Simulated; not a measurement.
# H4N2Si2: levels of theory

Aim: for H4N2Si2, compare levels of theory; the runs are relaxing the atoms, batch in weak fields and harmonic vibrations.

Program: an electronic-structure code. Level of theory: DFT r2SCAN, Gaussian basis cc-pV(T+d)Z, and further levels as typed in the inputs. These are calculated values, not measurements.

## Step 1: The structure to begin with

Bond lengths: Si1–N3 1.731 Å, Si2–N3 1.742 Å, Si1–N4 1.732 Å, Si2–N4 1.735 Å, Si1–H5 1.445 Å, Si1–H6 1.430 Å, Si2–H7 1.446 Å, Si2–H8 1.407 Å. Angles: N3–Si2–N4 86.3°, N3–Si2–H7 112.9°, N3–Si2–H8 114.7°, N4–Si2–H7 113.2°, N4–Si2–H8 113.7°, H7–Si2–H8 113.4°, N3–Si1–N4 86.7°, N3–Si1–H5 112.6°, N3–Si1–H6 113.1°, N4–Si1–H5 113.8°, N4–Si1–H6 113.0°, H5–Si1–H6 114.6°, Si1–N3–Si2 93.4°, Si1–N4–Si2 93.6°.

Structure file:

```xyz
8

Si    1.2662   -0.0061   -0.0053
Si   -1.2607    0.0087   -0.0230
N     0.0174    1.1924    0.0032
N    -0.0025   -1.1854   -0.0206
H     2.0468   -0.0038    1.2113
H     2.0390   -0.0017   -1.2088
H    -2.0496    0.0058    1.1890
H    -2.0386    0.0090   -1.1950
```

## Step 2: Relaxing the atoms: H4N2Si2

File input.yaml:

```yaml
relax:
  f_tol: 0.001
  max_steps: 200
crystal:
  periodic: [false, false, false]
  atoms:
    - { symbol: Si, position_ang: [1.266243, -0.006118, -0.005282] }
    - { symbol: Si, position_ang: [-1.26073, 0.008654, -0.023015] }
    - { symbol: "N", position_ang: [0.017448, 1.192388, 0.00319] }
    - { symbol: "N", position_ang: [-0.002494, -1.185379, -0.020601] }
    - { symbol: H, position_ang: [2.046776, -0.003841, 1.211338] }
    - { symbol: H, position_ang: [2.039001, -0.001724, -1.208779] }
    - { symbol: H, position_ang: [-2.049578, 0.005828, 1.188994] }
    - { symbol: H, position_ang: [-2.038553, 0.009016, -1.194975] }
basis:
  gaussian: { orbitals: "cc-pV(T+d)Z.json" }
hamiltonian:
  xc: r2scan
```

Started as:

```sh
> dft run input.yaml --threads 4 --pin off --max-ram 8192MiB --backend cpu --events-out ev --progress --plain --runs-dir out
```

The log of the run, cut to the lines that bear on the results:

```text
Warning: RAYON_NUM_THREADS=4 ignored (pool sized by the plan → 4); use --threads N
[...]
Functional definition: r2SCAN
[...]
1186 factors; their error is unknown
[...]
mean field -18795.94536987 eV, -690.7382519933 hartree, gradient 2.8e-5 eV, S^2 0.000000; 6 other end points of the search recorded, 0 dependent functions left out
[...]
reference -18795.94538184 eV, -690.7382524331 hartree; 23, 23 occupied and 171, 171 virtual orbitals, 1186 factors
relax step   1: F+E_penalty+E_count = -18795.94536987 eV  Δ(F+E_penalty+E_count) = +0.000e0 eV  max|allowed force component| = 3.009e0 eV/Å  Δτ_max = 0.0000 Å  (106 SCF iters, accepted)
[...]
relax step   3: F+E_penalty+E_count = -18797.29612026 eV  Δ(F+E_penalty+E_count) = -2.717e-1 eV  max|allowed force component| = 7.855e-1 eV/Å  Δτ_max = 0.1321 Å  (38 SCF iters, accepted)
[...]
relax step   5: F+E_penalty+E_count = -18797.49946863 eV  Δ(F+E_penalty+E_count) = -1.291e-1 eV  max|allowed force component| = 2.362e-1 eV/Å  Δτ_max = 0.2000 Å  (37 SCF iters, accepted)
[...]
relax step   7: F+E_penalty+E_count = -18797.65080144 eV  Δ(F+E_penalty+E_count) = -4.884e-2 eV  max|allowed force component| = 1.209e-1 eV/Å  Δτ_max = 0.1347 Å  (32 SCF iters, accepted)
[...]
relax step   9: F+E_penalty+E_count = -18797.66508698 eV  Δ(F+E_penalty+E_count) = -1.791e-3 eV  max|allowed force component| = 1.401e-2 eV/Å  Δτ_max = 0.0377 Å  (31 SCF iters, accepted)
[...]
relax step  10: F+E_penalty+E_count = -18797.66513706 eV  Δ(F+E_penalty+E_count) = -5.008e-5 eV  max|allowed force component| = 2.066e-3 eV/Å  Δτ_max = 0.0052 Å  (32 SCF iters, accepted)
[...]
relax step  11: F+E_penalty+E_count = -18797.66513818 eV  Δ(F+E_penalty+E_count) = -1.121e-6 eV  max|allowed force component| = 7.871e-4 eV/Å  Δτ_max = 0.0012 Å  (23 SCF iters, accepted)
1186 factors; their error is unknown
[...]
mean field -18797.66513818 eV, -690.8014523132 hartree, gradient 1.3e-5 eV, S^2 0.000000; 1 other end points of the search recorded, 0 dependent functions left out
[...]
reference -18797.66515018 eV, -690.8014527539 hartree; 23, 23 occupied and 171, 171 virtual orbitals, 1186 factors
Total energy: -18797.66515018 eV, -690.8014527539 hartree
Atom 0 at     1.318525    -0.002255     0.008687 Å, force     0.000522    -0.000405    -0.000243 eV/Å
Atom 1 at    -1.314015     0.006876     0.004112 Å, force    -0.000600     0.000410    -0.000223 eV/Å
Atom 2 at     0.004238     0.911527     0.677011 Å, force     0.000586    -0.000122     0.000073 eV/Å
Atom 3 at    -0.002060    -0.911427     0.670846 Å, force    -0.000787     0.000129     0.000070 eV/Å
Atom 4 at     2.588437    -0.009328     0.759226 Å, force    -0.000131     0.000275    -0.000156 eV/Å
Atom 5 at     1.542611     0.001759    -1.456949 Å, force     0.000107     0.000284     0.000213 eV/Å
Atom 6 at    -2.586550     0.008916     0.750221 Å, force     0.000143    -0.000283     0.000002 eV/Å
Atom 7 at    -1.533072     0.012756    -1.462284 Å, force     0.000159    -0.000289     0.000264 eV/Å
Dipole moment:     0.000686     0.001280    -0.377758 e Å
```

Wall time 17 s (4 threads of Intel Xeon 6975P-C (Granite Rapids), shared host); peak memory 0.31 GiB.

Relaxation path:

```
step  energy from step 1 (eV)  largest force component (eV/Å)
   1                   0.0000                          3.0088
   2                  -1.0791                          2.0643
   3                  -1.3507                          0.7855
   4                  -1.4250                          0.1470
   5                  -1.5541                          0.2362
   6                  -1.6566                          0.2220
   7                  -1.7054                          0.1209
   8                  -1.7179                          0.0548
   9                  -1.7197                          0.0140
  10                  -1.7198                          0.0021
  11                  -1.7198                          0.0008
```

Step 1 is the start.

Before: Bond lengths: Si1–N3 1.731 Å, Si2–N3 1.742 Å, Si1–N4 1.732 Å, Si2–N4 1.735 Å, Si1–H5 1.445 Å, Si1–H6 1.430 Å, Si2–H7 1.446 Å, Si2–H8 1.407 Å. Angles: N3–Si2–N4 86.3°, N3–Si2–H7 112.9°, N3–Si2–H8 114.7°, N4–Si2–H7 113.2°, N4–Si2–H8 113.7°, H7–Si2–H8 113.4°, N3–Si1–N4 86.7°, N3–Si1–H5 112.6°, N3–Si1–H6 113.1°, N4–Si1–H5 113.8°, N4–Si1–H6 113.0°, H5–Si1–H6 114.6°, Si1–N3–Si2 93.4°, Si1–N4–Si2 93.6°.

After: Bond lengths: Si1–N3 1.735 Å, Si2–N3 1.735 Å, Si1–N4 1.735 Å, Si2–N4 1.735 Å, Si1–H5 1.475 Å, Si1–H6 1.483 Å, Si2–H7 1.475 Å, Si2–H8 1.483 Å. Angles: N3–Si2–N4 63.4°, N3–Si2–H7 117.3°, N3–Si2–H8 119.6°, N4–Si2–H7 117.3°, N4–Si2–H8 119.6°, H7–Si2–H8 111.9°, N3–Si1–N4 63.4°, N3–Si1–H5 117.3°, N3–Si1–H6 119.6°, N4–Si1–H5 117.3°, N4–Si1–H6 119.6°, H5–Si1–H6 111.9°, Si1–N3–Si2 98.7°, Si1–N4–Si2 98.7°.

## Step 3: Batch in weak fields

It takes final geometries of earlier steps.

File input.yaml:

```yaml
hamiltonian:
  xc: r2scan
batch:
  members: [f0p.yaml, f0m.yaml, f1p.yaml, f1m.yaml, f2p.yaml, f2m.yaml]
output:
  forces: true
scf:
  lower_state_search: "off"
# f0m.yaml, one of 6 members:
crystal:
  periodic: [false, false, false]
  atoms:
    - { symbol: Si, position_ang: [1.31852451, -0.00225482, 0.0086867] }
    - { symbol: Si, position_ang: [-1.31401485, 0.00687613, 0.00411153] }
    - { symbol: "N", position_ang: [0.00423798, 0.91152657, 0.67701134] }
    - { symbol: "N", position_ang: [-0.00206039, -0.9114274, 0.67084642] }
    - { symbol: H, position_ang: [2.58843654, -0.00932771, 0.75922587] }
    - { symbol: H, position_ang: [1.54261057, 0.00175947, -1.45694875] }
    - { symbol: H, position_ang: [-2.58654958, 0.00891625, 0.75022072] }
    - { symbol: H, position_ang: [-1.53307178, 0.0127555, -1.46228383] }
basis:
  gaussian:
    orbitals: "cc-pV(T+d)Z.json"
    point_charges:
      - { charge: 2.500062, position_ang: [60.002264, 0.002353, -0.006141] }
      - { charge: -2.500062, position_ang: [-59.997736, 0.002353, -0.006141] }
```

The log of the run, cut to the lines that bear on the results:

```text
Warning: RAYON_NUM_THREADS=4 ignored (pool sized by the plan → 4); use --threads N
[...]
[... 1 set-up line as earlier in the session ...]
[...]
Member 2: Total energy: -18797.66527449 eV, -690.8014573223 hartree
Member 2: Atom 0 at     1.318525    -0.002255     0.008687 Å, force     0.000453     0.013581    -0.000248 eV/Å
Member 2: Atom 1 at    -1.314015     0.006876     0.004112 Å, force    -0.000689     0.014445    -0.000264 eV/Å
Member 2: Atom 2 at     0.004238     0.911527     0.677011 Å, force     0.000620    -0.009294    -0.000708 eV/Å
Member 2: Atom 3 at    -0.002060    -0.911427     0.670846 Å, force    -0.000719    -0.009126     0.000864 eV/Å
Member 2: Atom 4 at     2.588437    -0.009328     0.759226 Å, force    -0.000115    -0.002156    -0.000145 eV/Å
Member 2: Atom 5 at     1.542611     0.001759    -1.456949 Å, force     0.000124    -0.002078     0.000215 eV/Å
[...]
Member 5: Atom 0 at     1.318525    -0.002255     0.008687 Å, force    -0.000382    -0.000494    -0.019598 eV/Å
Member 5: Atom 1 at    -1.314015     0.006876     0.004112 Å, force     0.000224     0.000365    -0.019596 eV/Å
Member 5: Atom 2 at     0.004238     0.911527     0.677011 Å, force     0.000605     0.001301     0.009706 eV/Å
Member 5: Atom 3 at    -0.002060    -0.911427     0.670846 Å, force    -0.000740    -0.001119     0.009582 eV/Å
Member 5: Atom 4 at     2.588437    -0.009328     0.759226 Å, force     0.000259     0.000265     0.004137 eV/Å
Member 5: Atom 5 at     1.542611     0.001759    -1.456949 Å, force     0.000205     0.000279     0.005721 eV/Å
Member 5: Atom 6 at    -2.586550     0.008916     0.750221 Å, force    -0.000243    -0.000299     0.004292 eV/Å
Member 5: Atom 7 at    -1.533072     0.012755    -1.462284 Å, force     0.000073    -0.000298     0.005777 eV/Å
Member 5: Dipole moment:     0.000680     0.001285    -0.389049 e Å
Member 5: Checks for a lower state left out: stability, starts, cluster_reference, orbital_swaps, neighbouring_geometries, increment
```

Run time: 6.7 s. Hardware: 4 threads of Intel Xeon 6975P-C (Granite Rapids), shared host; peak memory 0.76 GiB.

## Step 4: Harmonic vibrations

It takes the final geometry of step 3.

Changes to input.yaml since step 3:

```diff
@@ -1,10 +1 @@
-hamiltonian:
-  xc: r2scan
-batch:
-  members: [f0p.yaml, f0m.yaml, f1p.yaml, f1m.yaml, f2p.yaml, f2m.yaml]
-output:
-  forces: true
-scf:
-  lower_state_search: "off"
-# f0m.yaml, one of 6 members:
 crystal:
@@ -21,6 +12,5 @@
 basis:
-  gaussian:
-    orbitals: "cc-pV(T+d)Z.json"
-    point_charges:
-      - { charge: 2.500062, position_ang: [60.002264, 0.002353, -0.006141] }
-      - { charge: -2.500062, position_ang: [-59.997736, 0.002353, -0.006141] }
+  gaussian: { orbitals: "cc-pV(T+d)Z.json" }
+hamiltonian:
+  xc: r2scan
+phonons: {}
```

Started as:

```sh
> dft run input.yaml --threads 4 --pin off --max-ram 8192MiB --backend cpu --events-out ev --progress --plain --runs-dir out
```

The log of the run, cut to the lines that bear on the results:

```text
Warning: RAYON_NUM_THREADS=4 ignored (pool sized by the plan → 4); use --threads N
[...]
[... 1 set-up line as earlier in the session ...]
[...]
1186 factors; their error is unknown
[...]
mean field -18797.66513823 eV, -690.8014523150 hartree, gradient 4.2e-5 eV, S^2 0.000000; 0 other end points of the search recorded, 0 dependent functions left out
[...]
reference -18797.66515023 eV, -690.8014527557 hartree; 23, 23 occupied and 171, 171 virtual orbitals, 1186 factors
[...]
1186 factors; their error is unknown
mean field -18797.66498872 eV, -690.8014468205 hartree, gradient 1.9e-6 eV, S^2 0.000000; 0 other end points of the search recorded, 0 dependent functions left out
[...]
reference -18797.66500071 eV, -690.8014472613 hartree; 23, 23 occupied and 171, 171 virtual orbitals, 1186 factors
[...]
1186 factors; their error is unknown
[...]
reference -18797.66509193 eV, -690.8014506134 hartree; 23, 23 occupied and 171, 171 virtual orbitals, 1186 factors
[...]
1186 factors; their error is unknown
mean field -18797.66507900 eV, -690.8014501382 hartree, gradient 2.1e-6 eV, S^2 0.000000; 0 other end points of the search recorded, 0 dependent functions left out
[...]
reference -18797.66509099 eV, -690.8014505789 hartree; 23, 23 occupied and 171, 171 virtual orbitals, 1186 factors
[...]
1186 factors; their error is unknown
mean field -18797.66510952 eV, -690.8014512599 hartree, gradient 1.1e-6 eV, S^2 0.000000; 0 other end points of the search recorded, 0 dependent functions left out
[...]
reference -18797.66512152 eV, -690.8014517006 hartree; 23, 23 occupied and 171, 171 virtual orbitals, 1186 factors
[...]
1186 factors; their error is unknown
[...]
mean field -18797.66510949 eV, -690.8014512587 hartree, gradient 2.4e-6 eV, S^2 0.000000; 0 other end points of the search recorded, 0 dependent functions left out
[...]
```

## Step 5: The output, continued: r2scan-vib

Output, continued, cut to the lines that bear on the results:

```text
reference -18797.66512148 eV, -690.8014516994 hartree; 23, 23 occupied and 171, 171 virtual orbitals, 1186 factors
[...]
1186 factors; their error is unknown
mean field -18797.66509366 eV, -690.8014506769 hartree, gradient 1.2e-6 eV, S^2 0.000000; 0 other end points of the search recorded, 0 dependent functions left out
[...]
reference -18797.66510565 eV, -690.8014511177 hartree; 23, 23 occupied and 171, 171 virtual orbitals, 1186 factors
[...]
1186 factors; their error is unknown
mean field -18797.66509408 eV, -690.8014506922 hartree, gradient 1.5e-6 eV, S^2 0.000000; 0 other end points of the search recorded, 0 dependent functions left out
[...]
reference -18797.66510607 eV, -690.8014511330 hartree; 23, 23 occupied and 171, 171 virtual orbitals, 1186 factors
[...]
1186 factors; their error is unknown
[...]
Atom 0 at     1.318525    -0.002255     0.008687 Å, force     0.000502    -0.000514    -0.000240 eV/Å
Atom 1 at    -1.314015     0.006876     0.004112 Å, force    -0.000618     0.000349    -0.000226 eV/Å
Atom 2 at     0.004238     0.911527     0.677011 Å, force     0.000583    -0.000036     0.000125 eV/Å
Atom 3 at    -0.002060    -0.911427     0.670846 Å, force    -0.000753     0.000219     0.000016 eV/Å
Atom 4 at     2.588437    -0.009328     0.759226 Å, force    -0.000131     0.000273    -0.000156 eV/Å
Atom 5 at     1.542611     0.001759    -1.456949 Å, force     0.000112     0.000290     0.000213 eV/Å
Atom 6 at    -2.586550     0.008916     0.750221 Å, force     0.000142    -0.000294     0.000002 eV/Å
Atom 7 at    -1.533072     0.012755    -1.462284 Å, force     0.000165    -0.000287     0.000266 eV/Å
Dipole moment:     0.000687     0.001280    -0.377756 e Å
Vibrations: 213.25 457.02 504.76 537.99 660.75 669.38 696.18 697.91 822.89 831.41 858.18 946.45 990.43 1015.89 2213.16 2223.87 2265.79 2268.22 cm⁻¹, zero-point energy 1.170009 eV
```

Wall time 36 s (4 threads of Intel Xeon 6975P-C (Granite Rapids), shared host); peak memory 0.29 GiB.

Harmonic frequencies from the force constants, with rigid motions projected out (i: imaginary):

| mode | cm⁻¹ | IR (km/mol) |
| --- | --- | --- |
| 1 | 213 | 4.2 |
| 2 | 457 | 4.2 |
| 3 | 505 | 0.0 |
| 4 | 538 | 3.5 |
| 5 | 661 | 19.2 |
| 6 | 670 | 0.2 |
| 7 | 697 | 0.0 |
| 8 | 698 | 76.9 |
| 9 | 823 | 113.2 |
| 10 | 832 | 0.0 |
| 11 | 859 | 9.1 |
| 12 | 947 | 143.4 |
| 13 | 991 | 279.8 |
| 14 | 1016 | 27.2 |
| 15 | 2213 | 40.1 |
| 16 | 2224 | 157.6 |
| 17 | 2266 | 159.1 |
| 18 | 2269 | 56.6 |

## Step 6: Relaxing the atoms: B3LYP, Gaussian basis cc-pV(T+d)Z

File input.yaml:

```yaml
relax:
  f_tol: 0.001
  max_steps: 200
crystal:
  periodic: [false, false, false]
  atoms:
    - { symbol: Si, position_ang: [1.266243, -0.006118, -0.005282] }
    - { symbol: Si, position_ang: [-1.26073, 0.008654, -0.023015] }
    - { symbol: "N", position_ang: [0.017448, 1.192388, 0.00319] }
    - { symbol: "N", position_ang: [-0.002494, -1.185379, -0.020601] }
    - { symbol: H, position_ang: [2.046776, -0.003841, 1.211338] }
    - { symbol: H, position_ang: [2.039001, -0.001724, -1.208779] }
    - { symbol: H, position_ang: [-2.049578, 0.005828, 1.188994] }
    - { symbol: H, position_ang: [-2.038553, 0.009016, -1.194975] }
basis:
  gaussian: { orbitals: "cc-pV(T+d)Z.json" }
hamiltonian:
  xc: { name: B3LYP }
```

Started as:

```sh
> dft run input.yaml --threads 4 --pin off --max-ram 8192MiB --backend cpu --events-out ev --progress --plain --runs-dir out
```

The log of the run, cut to the lines that bear on the results:

```text
Warning: RAYON_NUM_THREADS=4 ignored (pool sized by the plan → 4); use --threads N
[...]
Functional definition: B3LYP
[...]
1224 factors; their error is unknown
[...]
mean field -18800.02111802 eV, -690.8880329753 hartree, gradient 3.6e-5 eV, S^2 0.000000; 4 other end points of the search recorded, 0 dependent functions left out
[...]
reference -18800.02137767 eV, -690.8880425172 hartree; 23, 23 occupied and 171, 171 virtual orbitals, 1224 factors
relax step   1: F+E_penalty+E_count = -18800.02111802 eV  Δ(F+E_penalty+E_count) = +0.000e0 eV  max|allowed force component| = 2.874e0 eV/Å  Δτ_max = 0.0000 Å  (81 SCF iters, accepted)
[...]
relax step   3: F+E_penalty+E_count = -18801.36574748 eV  Δ(F+E_penalty+E_count) = -2.686e-1 eV  max|allowed force component| = 8.324e-1 eV/Å  Δτ_max = 0.1306 Å  (33 SCF iters, accepted)
[...]
reference -18801.67568927 eV, -690.9488373473 hartree; 23, 23 occupied and 171, 171 virtual orbitals, 1224 factors
Total energy: -18801.67568927 eV, -690.9488373473 hartree
Atom 0 at     1.333841    -0.002396     0.007930 Å, force    -0.000362     0.000192     0.000122 eV/Å
Atom 1 at    -1.329355     0.007006     0.003349 Å, force     0.000432    -0.000028     0.000143 eV/Å
Atom 2 at     0.004393     0.916587     0.633771 Å, force    -0.000173    -0.000723    -0.000092 eV/Å
Atom 3 at    -0.002069    -0.916227     0.627529 Å, force     0.000116     0.000708    -0.000119 eV/Å
Atom 4 at     2.579973    -0.009386     0.790597 Å, force     0.000131    -0.000119     0.000268 eV/Å
Atom 5 at     1.610876     0.001601    -1.444252 Å, force    -0.000016    -0.000079    -0.000286 eV/Å
Atom 6 at    -2.578191     0.008730     0.781723 Å, force    -0.000126     0.000038     0.000272 eV/Å
Atom 7 at    -1.601355     0.012910    -1.449776 Å, force    -0.000002     0.000012    -0.000308 eV/Å
Dipole moment:     0.000659     0.001290    -0.381648 e Å
```

It took 16 s on 4 threads of Intel Xeon 6975P-C (Granite Rapids), shared host; peak memory 0.55 GiB.

Step by step:

| step | E - E(step 1) (eV) | largest force component (eV/Å) |
| --- | --- | --- |
| 1 | 0.0000 | 2.8743 |
| 2 | -1.0760 | 2.0092 |
| 3 | -1.3446 | 0.8324 |
| 4 | -1.4282 | 0.1724 |
| 5 | -1.5454 | 0.2309 |
| 6 | -1.6201 | 0.2138 |
| 7 | -1.6491 | 0.1049 |
| 8 | -1.6541 | 0.0353 |
| 9 | -1.6543 | 0.0154 |
| 10 | -1.6543 | 0.0007 |

Step 1 is the start.

Before: Bond lengths: Si1–N3 1.731 Å, Si2–N3 1.742 Å, Si1–N4 1.732 Å, Si2–N4 1.735 Å, Si1–H5 1.445 Å, Si1–H6 1.430 Å, Si2–H7 1.446 Å, Si2–H8 1.407 Å. Angles: N3–Si2–N4 86.3°, N3–Si2–H7 112.9°, N3–Si2–H8 114.7°, N4–Si2–H7 113.2°, N4–Si2–H8 113.7°, H7–Si2–H8 113.4°, N3–Si1–N4 86.7°, N3–Si1–H5 112.6°, N3–Si1–H6 113.1°, N4–Si1–H5 113.8°, N4–Si1–H6 113.0°, H5–Si1–H6 114.6°, Si1–N3–Si2 93.4°, Si1–N4–Si2 93.6°.

After: Bond lengths: Si1–N3 1.733 Å, Si2–N3 1.733 Å, Si1–N4 1.733 Å, Si2–N4 1.733 Å, Si1–H5 1.472 Å, Si1–H6 1.478 Å, Si2–H7 1.472 Å, Si2–H8 1.478 Å. Angles: N3–Si2–N4 63.8°, N3–Si2–H7 117.4°, N3–Si2–H8 119.8°, N4–Si2–H7 117.4°, N4–Si2–H8 119.8°, H7–Si2–H8 111.3°, N3–Si1–N4 63.8°, N3–Si1–H5 117.4°, N3–Si1–H6 119.8°, N4–Si1–H5 117.4°, N4–Si1–H6 119.8°, H5–Si1–H6 111.3°, Si1–N3–Si2 100.4°, Si1–N4–Si2 100.4°.

## Step 7: Batch in weak fields

It takes final geometries of earlier steps.

File input.yaml:

```yaml
hamiltonian:
  xc: { name: B3LYP }
batch:
  members: [f0p.yaml, f0m.yaml, f1p.yaml, f1m.yaml, f2p.yaml, f2m.yaml]
output:
  forces: true
scf:
  lower_state_search: "off"
# f0m.yaml, one of 6 members:
crystal:
  periodic: [false, false, false]
  atoms:
    - { symbol: Si, position_ang: [1.33384129, -0.00239648, 0.00792968] }
    - { symbol: Si, position_ang: [-1.32935462, 0.0070057, 0.00334944] }
    - { symbol: "N", position_ang: [0.0043926, 0.91658683, 0.63377054] }
    - { symbol: "N", position_ang: [-0.00206886, -0.91622726, 0.62752875] }
    - { symbol: H, position_ang: [2.57997311, -0.00938566, 0.79059693] }
    - { symbol: H, position_ang: [1.6108758, 0.00160125, -1.4442522] }
    - { symbol: H, position_ang: [-2.57819131, 0.00873004, 0.78172302] }
    - { symbol: H, position_ang: [-1.60135501, 0.01290959, -1.44977615] }
basis:
  gaussian:
    orbitals: "cc-pV(T+d)Z.json"
    point_charges:
      - { charge: 2.500062, position_ang: [60.002264, 0.002353, -0.006141] }
      - { charge: -2.500062, position_ang: [-59.997736, 0.002353, -0.006141] }
```

The log of the run, cut to the lines that bear on the results:

```text
Warning: RAYON_NUM_THREADS=4 ignored (pool sized by the plan → 4); use --threads N
[...]
[... 1 set-up line as earlier in the session ...]
[...]
Member 3: Total energy: -18801.67576219 eV, -690.9488400269 hartree
Member 3: Atom 0 at     1.333841    -0.002396     0.007930 Å, force    -0.000289    -0.014037     0.000118 eV/Å
Member 3: Atom 1 at    -1.329355     0.007006     0.003349 Å, force     0.000478    -0.014256     0.000179 eV/Å
Member 3: Atom 2 at     0.004393     0.916587     0.633771 Å, force    -0.000208     0.008562     0.000303 eV/Å
Member 3: Atom 3 at    -0.002069    -0.916227     0.627529 Å, force     0.000068     0.009922    -0.000510 eV/Å
Member 3: Atom 4 at     2.579973    -0.009386     0.790597 Å, force     0.000121     0.002411     0.000263 eV/Å
Member 3: Atom 5 at     1.610876     0.001601    -1.444252 Å, force    -0.000022     0.002375    -0.000299 eV/Å
[...]
Member 5: Atom 0 at     1.333841    -0.002396     0.007930 Å, force    -0.000869     0.000217    -0.020197 eV/Å
Member 5: Atom 1 at    -1.329355     0.007006     0.003349 Å, force     0.000885    -0.000005    -0.020179 eV/Å
Member 5: Atom 2 at     0.004393     0.916587     0.633771 Å, force    -0.000144     0.000616     0.010159 eV/Å
Member 5: Atom 3 at    -0.002069    -0.916227     0.627529 Å, force     0.000122    -0.000651     0.010145 eV/Å
Member 5: Atom 4 at     2.579973    -0.009386     0.790597 Å, force     0.000520    -0.000126     0.004727 eV/Å
Member 5: Atom 5 at     1.610876     0.001601    -1.444252 Å, force     0.000035    -0.000085     0.005325 eV/Å
Member 5: Atom 6 at    -2.578191     0.008730     0.781723 Å, force    -0.000511     0.000029     0.004729 eV/Å
Member 5: Atom 7 at    -1.601355     0.012910    -1.449776 Å, force    -0.000038     0.000005     0.005310 eV/Å
Member 5: Dipole moment:     0.000652     0.001293    -0.392759 e Å
Member 5: Checks for a lower state left out: stability, starts, cluster_reference, orbital_swaps, neighbouring_geometries, increment
```

It took 7.7 s on 4 threads of Intel Xeon 6975P-C (Granite Rapids), shared host; peak memory 1.6 GiB.

(Continued in part 2 of 2.)
